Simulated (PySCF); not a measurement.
# C6H6ClFO: a tour of settings, part 2 of 2

PySCF 2.14.0. Atoms count from 0.

## Step 4: J couplings: PBE0/6-311G**

The job: settings as JSON, then the geometry in Å.

```
{"job": {"kind": "j", "xc": "PBE0", "basis": "6-311G**", "scf": {"level_shift": 0.9, "max_cycle": 67}}, "charge": 0, "multiplicity": 1}
O      1.046668    -1.904537    -1.676665
C      0.657735    -1.157237    -0.817706
C      1.525318    -0.324698     0.031028
Cl     3.204958    -0.727050    -0.004322
C      1.066269     0.700529     0.756197
C     -0.366476     1.108258     0.782794
C     -1.159988     0.507182    -0.376360
C     -0.834474    -0.974581    -0.501079
F     -1.103023    -1.604598     0.700700
H      1.750083     1.273250     1.365827
H     -0.438572     2.197442     0.771269
H     -0.793767     0.764503     1.730963
H     -0.889457     0.995170    -1.314045
H     -2.230264     0.638272    -0.210480
H     -1.439423    -1.483914    -1.260032
```

Level: PBE0/6-311G** indirect spin-spin coupling, non-relativistic, gas phase.

The program printed:

```text
final grid: 134040 points
cycle   1  E = -866.5259913428  dE =  1.846e+00  |g| = 1.398e+00  |ddm| = 3.284e+00
cycle   2  E = -866.9283225134  dE = -4.023e-01  |g| = 6.642e-01  |ddm| = 1.542e+00
cycle   3  E = -866.9846223614  dE = -5.630e-02  |g| = 2.934e-01  |ddm| = 4.548e-01
cycle   4  E = -867.0007779823  dE = -1.616e-02  |g| = 1.301e-01  |ddm| = 1.995e-01
cycle   5  E = -867.0047298119  dE = -3.952e-03  |g| = 5.715e-02  |ddm| = 1.319e-01
cycle   6  E = -867.0058998274  dE = -1.170e-03  |g| = 2.944e-02  |ddm| = 9.787e-02
cycle   7  E = -867.0063428825  dE = -4.431e-04  |g| = 1.868e-02  |ddm| = 6.688e-02
cycle   8  E = -867.0065540210  dE = -2.111e-04  |g| = 1.251e-02  |ddm| = 4.817e-02
cycle   9  E = -867.0066647530  dE = -1.107e-04  |g| = 8.924e-03  |ddm| = 3.427e-02
cycle  10  E = -867.0067245241  dE = -5.977e-05  |g| = 6.877e-03  |ddm| = 2.368e-02
cycle  11  E = -867.0067595957  dE = -3.507e-05  |g| = 5.264e-03  |ddm| = 1.562e-02
cycle  12  E = -867.0067792032  dE = -1.961e-05  |g| = 4.567e-03  |ddm| = 1.123e-02
cycle  13  E = -867.0067914906  dE = -1.229e-05  |g| = 3.787e-03  |ddm| = 7.546e-03
cycle  14  E = -867.0067988922  dE = -7.402e-06  |g| = 3.204e-03  |ddm| = 5.545e-03
cycle  15  E = -867.0068035804  dE = -4.688e-06  |g| = 2.697e-03  |ddm| = 3.845e-03
cycle  16  E = -867.0068066415  dE = -3.061e-06  |g| = 2.219e-03  |ddm| = 2.702e-03
cycle  17  E = -867.0068085662  dE = -1.925e-06  |g| = 1.853e-03  |ddm| = 2.034e-03
cycle  18  E = -867.0068097559  dE = -1.190e-06  |g| = 1.593e-03  |ddm| = 1.532e-03
cycle  19  E = -867.0068105602  dE = -8.043e-07  |g| = 1.332e-03  |ddm| = 1.145e-03
cycle  20  E = -867.0068110836  dE = -5.235e-07  |g| = 1.116e-03  |ddm| = 8.832e-04
cycle  21  E = -867.0068114339  dE = -3.503e-07  |g| = 9.244e-04  |ddm| = 6.757e-04
cycle  22  E = -867.0068116646  dE = -2.307e-07  |g| = 7.659e-04  |ddm| = 5.284e-04
cycle  23  E = -867.0068118161  dE = -1.514e-07  |g| = 6.336e-04  |ddm| = 4.237e-04
cycle  24  E = -867.0068119164  dE = -1.003e-07  |g| = 5.220e-04  |ddm| = 3.354e-04
cycle  25  E = -867.0068119831  dE = -6.669e-08  |g| = 4.275e-04  |ddm| = 2.593e-04
cycle  26  E = -867.0068120267  dE = -4.358e-08  |g| = 3.496e-04  |ddm| = 2.093e-04
cycle  27  E = -867.0068120555  dE = -2.884e-08  |g| = 2.866e-04  |ddm| = 1.656e-04
cycle  28  E = -867.0068120747  dE = -1.923e-08  |g| = 2.331e-04  |ddm| = 1.312e-04
cycle  29  E = -867.0068120874  dE = -1.264e-08  |g| = 1.912e-04  |ddm| = 1.093e-04
cycle  30  E = -867.0068120956  dE = -8.288e-09  |g| = 1.562e-04  |ddm| = 8.617e-05
cycle  31  E = -867.0068121011  dE = -5.474e-09  |g| = 1.278e-04  |ddm| = 6.965e-05
cycle  32  E = -867.0068121047  dE = -3.619e-09  |g| = 1.044e-04  |ddm| = 5.621e-05
cycle  33  E = -867.0068121071  dE = -2.373e-09  |g| = 8.538e-05  |ddm| = 4.519e-05
cycle  34  E = -867.0068121087  dE = -1.589e-09  |g| = 6.971e-05  |ddm| = 3.679e-05
cycle  35  E = -867.0068121098  dE = -1.049e-09  |g| = 5.680e-05  |ddm| = 2.979e-05
cycle  36  E = -867.0068121104  dE = -6.926e-10  |g| = 4.623e-05  |ddm| = 2.397e-05
cycle  37  E = -867.0068121109  dE = -4.563e-10  |g| = 3.750e-05  |ddm| = 1.936e-05
cycle  38  E = -867.0068121112  dE = -3.006e-10  |g| = 3.041e-05  |ddm| = 1.573e-05
level shift removed, Fock matrix diagonalised once more
converged SCF energy = -867.0068121112

Indirect spin-spin couplings (Hz)
  i      j    bonds     total        FC       PSO       DSO        SD
  0 O    8 F    3     12.761    -0.593     8.856     0.116     4.383
  0 O   10 H    5     -0.337    -0.392    -0.130     0.185         -
  0 O   11 H    5     -0.697    -0.886    -0.001     0.190         -
  0 O   14 H    3     -0.868    -0.923     0.104    -0.049         -
  1 C    8 F    2     13.925    20.911    -6.498     0.298    -0.787
  1 C    9 H    3      7.899     7.891     0.325    -0.317         -
  1 C   10 H    4     -1.715    -1.704     0.188    -0.199         -
  1 C   11 H    4     -3.055    -2.994    -0.003    -0.057         -
  1 C   12 H    3      1.052     0.887    -0.207     0.372         -
  1 C   13 H    3      7.069     7.096     0.247    -0.274         -
  1 C   14 H    2     -3.021    -2.980    -0.245     0.204         -
  2 C    8 F    3     -0.712    -0.762    -0.222     0.167     0.105
  2 C    9 H    2     -6.709    -5.306    -1.279    -0.123         -
  2 C   10 H    3      8.195     8.236     0.228    -0.269         -
  2 C   11 H    3      6.737     6.812     0.022    -0.098         -
  2 C   13 H    4     -0.567    -0.493     0.222    -0.295         -
  2 C   14 H    3      3.636     3.624     0.315    -0.303         -
  4 C    8 F    4      1.043     0.653     0.556     0.076    -0.242
  4 C    9 H    1    147.343   146.526    -0.208     1.025         -
  4 C   10 H    2     -7.177    -6.985    -0.178    -0.013         -
  4 C   11 H    2     -9.415    -9.506     0.020     0.070         -
  4 C   12 H    3      1.097     1.111    -0.075     0.061         -
  4 C   13 H    3      9.042     9.154     0.254    -0.365         -
  4 C   14 H    4     -0.362    -0.218     0.228    -0.372         -
  5 C    8 F    3      6.483     6.450    -0.257     0.146     0.144
  5 C    9 H    2      1.575     1.783    -0.059    -0.150         -
  5 C   10 H    1    124.040   122.241     0.839     0.959         -
  5 C   11 H    1    121.911   120.094     0.781     1.036         -
  5 C   12 H    2     -4.269    -4.313     0.061    -0.017         -
  5 C   13 H    2     -2.801    -2.831     0.066    -0.036         -
  5 C   14 H    3      5.460     5.539     0.317    -0.396         -
  6 C    8 F    2     18.827    16.845     0.604     0.074     1.304
  6 C    9 H    3      6.285     6.371     0.277    -0.363         -
  6 C   10 H    2     -3.322    -3.351     0.073    -0.045         -
  6 C   11 H    2     -4.370    -4.414     0.029     0.015         -
  6 C   12 H    1    119.693   117.855     0.783     1.055         -
  6 C   13 H    1    123.349   121.608     0.726     1.014         -
  6 C   14 H    2     -0.171    -0.060    -0.091    -0.021         -
  7 C    8 F    1   -211.386  -261.526    28.208     1.032    20.899
  7 C    9 H    4     -0.733    -0.664     0.246    -0.316         -
  7 C   10 H    3      6.391     6.442     0.280    -0.330         -
  7 C   11 H    3      1.141     1.118    -0.041     0.064         -
  7 C   12 H    2      1.590     1.512    -0.107     0.184         -
  7 C   13 H    2     -5.794    -5.693    -0.201     0.100         -
  7 C   14 H    1    148.138   147.390    -0.633     1.381         -
  8 F    9 H    5     -0.518    -0.576     0.990    -0.891    -0.041
  8 F   10 H    4      0.410     0.662     1.225    -1.278    -0.199
  8 F   11 H    4      0.944     0.828    -1.257     1.302     0.071
  8 F   12 H    3     30.347    32.281     0.263    -1.844    -0.354
  8 F   13 H    3      4.611     3.082     1.800    -0.015    -0.256
  8 F   14 H    2     48.786    43.879     9.314    -0.559    -3.848
  9 H   10 H    3      6.586     6.471     0.077     0.038         -
  9 H   11 H    3      3.972     3.950     0.652    -0.630         -
  9 H   12 H    4     -0.703    -0.560     1.010    -1.154         -
  9 H   13 H    4      0.760     0.943     1.470    -1.653         -
  9 H   14 H    5     -0.357    -0.065     1.510    -1.802         -
 10 H   11 H    2    -18.819   -18.803     1.844    -1.859         -
 10 H   12 H    3      4.475     4.425    -0.064     0.114         -
 10 H   13 H    3      1.643     1.707     0.427    -0.491         -
 10 H   14 H    4      0.262     0.475     1.482    -1.694         -
 11 H   12 H    3      8.298     8.647     2.147    -2.495         -
 11 H   13 H    3      4.222     4.127    -0.192     0.287         -
 11 H   14 H    4     -0.840    -0.580     1.302    -1.562         -
 12 H   13 H    2    -13.473   -13.440     1.870    -1.903         -
 12 H   14 H    3      1.065     0.988     0.149    -0.072         -
 13 H   14 H    3      4.247     4.186    -0.007     0.068         -
```

Run time: 75 s. Hardware: 1 thread of Arm Neoverse V1, shared host; peak memory 0.99 GiB.

Despite a large level shift, the SCF converged in 38 cycles.

The basis is not made for couplings: without tight functions at the nuclei these values are rough.

Couplings of 1 Hz or more, nine at most for each number of bonds (isotopes 13C, 19F, 1H, 17O):

```
   pair  bonds  J (Hz)  Fermi contact (Hz)  dihedral (°)
  C7–F8      1  -211.4              -261.5             –
 C7–H14      1   148.1               147.4             –
  C4–H9      1   147.3               146.5             –
 C5–H10      1   124.0               122.2             –
 C6–H13      1   123.3               121.6             –
 C5–H11      1   121.9               120.1             –
 C6–H12      1   119.7               117.9             –
 F8–H14      2    48.8                43.9             –
  C6–F8      2    18.8                16.8             –
H10–H11      2   -18.8               -18.8             –
  C1–F8      2    13.9                20.9             –
H12–H13      2   -13.5               -13.4             –
 C4–H11      2    -9.4                -9.5             –
 C4–H10      2    -7.2                -7.0             –
  C2–H9      2    -6.7                -5.3             –
 C7–H13      2    -5.8                -5.7             –
 F8–H12      3    30.3                32.3           177
  O0–F8      3    12.8                -0.6           107
 C4–H13      3     9.0                 9.2           168
H11–H12      3     8.3                 8.6           168
 C2–H10      3     8.2                 8.2          -139
  C1–H9      3     7.9                 7.9           180
 C1–H13      3     7.1                 7.1           177
 C2–H11      3     6.7                 6.8           104
 H9–H10      3     6.6                 6.5            41
 C1–H11      4    -3.1                -3.0             –
 C1–H10      4    -1.7                -1.7             –
  C4–F8      4     1.0                 0.7             –
```

The spin-dipole term was solved for some atoms only; pairs without it lack that part.

The response was solved for the nuclei of F, H alone, so couplings that need other nuclei can be missing.

Quadrupole couplings from the field gradients of the same density:

```
atom  isotope  eQq/h (MHz)     η
 Cl3     35Cl        -68.0  0.13
  O0      17O         12.2  0.53
```

## Step 5: TDDFT and polarisability: LDA/3-21G

The job, as its differences from that of step 4:

```diff
@@ -1,2 +1,2 @@
-{"job": {"kind": "j", "xc": "PBE0", "basis": "6-311G**", "scf": {"level_shift": 0.9, "max_cycle": 67}}, "charge": 0, "multiplicity": 1}
+{"job": {"kind": "uv", "xc": "LDA", "basis": "3-21G", "nstates": 1, "ntriplets": 2, "tda": true, "scf": {"aux": "def2-qzvpp-jkfit", "conv": 1e-07}}, "charge": 0, "multiplicity": 1}
 O      1.046668    -1.904537    -1.676665
```

Level: TDA LDA/3-21G, vertical, gas phase, core orbitals frozen in the response.

The program printed:

```text
final grid: 134040 points
cycle   1  E = -858.1191686031  dE =  8.781e-01  |g| = 9.203e-01  |ddm| = 4.414e+00
cycle   2  E = -856.5540810854  dE =  1.565e+00  |g| = 2.725e+00  |ddm| = 4.862e+00
cycle   3  E = -858.2052031377  dE = -1.651e+00  |g| = 5.626e-01  |ddm| = 4.185e+00
cycle   4  E = -858.2714844458  dE = -6.628e-02  |g| = 2.760e-01  |ddm| = 1.075e+00
cycle   5  E = -858.2847406661  dE = -1.326e-02  |g| = 1.561e-01  |ddm| = 4.434e-01
cycle   6  E = -858.2912410731  dE = -6.500e-03  |g| = 3.183e-02  |ddm| = 2.097e-01
cycle   7  E = -858.2914751514  dE = -2.341e-04  |g| = 1.107e-02  |ddm| = 4.169e-02
cycle   8  E = -858.2914992185  dE = -2.407e-05  |g| = 3.063e-03  |ddm| = 1.453e-02
cycle   9  E = -858.2915012828  dE = -2.064e-06  |g| = 8.610e-04  |ddm| = 5.348e-03
cycle  10  E = -858.2915014704  dE = -1.876e-07  |g| = 2.975e-04  |ddm| = 1.568e-03
cycle  11  E = -858.2915014926  dE = -2.218e-08  |g| = 7.073e-05  |ddm| = 6.005e-04
converged SCF energy = -858.2915014926

Static polarisability (au): isotropic 66.943, principal 40.031 70.754 90.046

Singlet excitations
state   eV       nm        f      main configurations
  1   3.1041    399.4   0.00024   H->L 1.00

Triplet excitations (Tamm-Dancoff, eV): 2.6369 3.2646
```

Wall time 8.2 s (1 thread of Arm Neoverse V1, shared host); peak memory 0.77 GiB.

This run: HOMO -5.67 eV, LUMO -2.84 eV; lowest singlet 3.10 eV.

## Step 6: Spin-spin couplings: PBE0/cc-pVDZ

The job, as its differences from that of step 5:

```diff
@@ -1,2 +1,2 @@
-{"job": {"kind": "uv", "xc": "LDA", "basis": "3-21G", "nstates": 1, "ntriplets": 2, "tda": true, "scf": {"aux": "def2-qzvpp-jkfit", "conv": 1e-07}}, "charge": 0, "multiplicity": 1}
+{"job": {"kind": "j", "xc": "PBE0", "basis": "cc-pVDZ", "scf": {"max_cycle": 5}}, "charge": 0, "multiplicity": 1}
 O      1.046668    -1.904537    -1.676665
```

With the program's defaults for keys left out, this is: PBE0/cc-pVDZ indirect spin-spin coupling, non-relativistic, gas phase.

The program printed:

```text
final grid: 134040 points
cycle   1  E = -866.7587515041  dE =  1.582e+00  |g| = 9.122e-01  |ddm| = 7.333e+00
cycle   2  E = -866.2012546150  dE =  5.575e-01  |g| = 1.904e+00  |ddm| = 3.786e+00
cycle   3  E = -866.9181436045  dE = -7.169e-01  |g| = 1.991e-01  |ddm| = 2.687e+00
cycle   4  E = -866.9248722663  dE = -6.729e-03  |g| = 9.877e-02  |ddm| = 4.080e-01
cycle   5  E = -866.9266488801  dE = -1.777e-03  |g| = 2.510e-02  |ddm| = 1.530e-01
SCF not converged, last energy = -866.9266488801
```

Wall time 7.7 s (1 thread of Arm Neoverse V1, shared host); peak memory 0.77 GiB.

Diagnosis: The cap of 5 cycles ended the SCF at a gradient of 2.5e-02. The remedy is to raise the cap. Numbers printed on the way are no properties of the molecule.

## Step 7: Run by run: electronic excitations

Excitations and ground-state properties, with basis size and wall time:

```
                           run  lowest singlet (eV)  brightest (eV)      f  gap (eV)  α (Å³)  μ (D)  functions   time
X3LYP/def2-SVPD in cyclohexane                 3.71            4.88  0.209      5.23   14.46   5.43        241   66 s
                     LDA/3-21G                 3.10            3.10  0.000      2.83    9.92   4.35         97  8.2 s
```

## Step 8: Summary of results

The summary covers parts 1 to 2.

```
                                     quantity                                            value
             lowest singlet (X3LYP/def2-SVPD)                      3.71 eV (335 nm), f = 0.000
     brightest single state of those computed                      state 2, 4.88 eV, f = 0.209
largest coupling of the table (PBE0/6-311G**)                         ¹J(C,F) C7–F8, -211.4 Hz
                  range of the lowest singlet                                  3.10 to 3.71 eV
                property runs in this session  5, of which 1 failed and 1 gave unsound results
```

What this shows: Single values in the summary come from the first run of each kind that ended normally (X3LYP/def2-SVPD; PBE0/6-311G**), which need not be the best level. The lowest singlet, at 3.71 eV, is HOMO−1→LUMO 0.84, HOMO→LUMO 0.14 and is dark; of the 25 states computed, the strongest absorption comes from state 2 at 4.88 eV. Of the pairs tabulated at PBE0/6-311G**, C7–F8 couples most strongly (-211.4 Hz; Fermi contact -261.5 Hz). Couplings across rotatable bonds belong to this one conformer; where others are populated, the observed values are averages. The lowest singlet runs from 3.10 eV (LDA/3-21G) to 3.71 eV (X3LYP/def2-SVPD in cyclohexane), while the orbital gap spans 2.83 to 5.23 eV. The lowest state need not be the same one in every run. The runs solved for a few states only, so the brightest column depends on that window. Couplings from bases without tight functions are rough.
